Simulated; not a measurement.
Consider vertical energies of changing the electron count of CH8AlBSi, SMILES C[B]([AlH2])[SiH3] (the Python package of the program (0.2.0)).

Script `run_ip.py`:
```python
"""Vertical ionisation energy of CH8AlBSi."""

import dft as az

params = {
    "basis": "def2-SVPD",
    "level": "MP2",
}


def single_point(molecule, charge=0, unpaired=0):
    calc = molecule.calculation().basis(gaussian=params["basis"]).correlation(params["level"])
    if charge:
        calc = calc.charge(charge)
    if unpaired:
        calc = calc.spin("collinear", total=unpaired)
    report = calc.run(threads=1).report
    if report["published_state_doubts"]:
        print("  doubts:", report["published_state_doubts"])
    return report["free_energy_ev"]

system = (
    az.Crystal.molecule()
    .atom("C", (-0.3533, 1.5863, -0.1081))
    .atom("B", (-0.0479, 0.0935, 0.0792))
    .atom("Al", (-0.1164, -0.7334, 1.9564))
    .atom("Si", (0.5074, -1.0109, -1.438))
    .atom("H", (0.3086, 2.2471, 0.4465))
    .atom("H", (-1.4358, 1.8346, 0.235))
    .atom("H", (-0.304, 1.9107, -1.188))
    .atom("H", (0.3149, -2.261, 2.1606))
    .atom("H", (-0.4698, 0.1845, 3.2706))
    .atom("H", (0.3983, -0.2246, -2.6469))
    .atom("H", (-0.5326, -2.1337, -1.5156))
    .atom("H", (1.8074, -1.5484, -1.2177))
)

# total-energy differences at one geometry
parent = single_point(system, 0, 0)
cation = single_point(system, 1, 1)
print(f"E(N)   = {parent:.5f} eV")
print(f"E(N-1) = {cation:.5f} eV  (1 unpaired)")
print(f"vertical ionisation energy {cation - parent:.3f} eV")
```

What does it cost to change the electron count at this fixed geometry?

At this unrelaxed geometry removing an electron costs 8.66 eV.

The output:

```console
$ python run_ip.py
E(N)   = -16277.56009 eV
E(N-1) = -16268.89728 eV  (1 unpaired)
vertical ionisation energy 8.663 eV
```

Caveats:
- Total energies depend on the basis set; only differences at equal settings carry meaning.
- The geometry is a force-field or estimated start, not a minimum of this method, and the basis set is short of its limit. All parts are taken at fixed geometry, without zero-point energy. At an unrelaxed start these energies can be a whole eV from those at the minimum, and a small affinity can change sign.
- Finished in 18 s on 1 thread of Arm Neoverse V1 (shared host), peak memory 0.53 GiB.
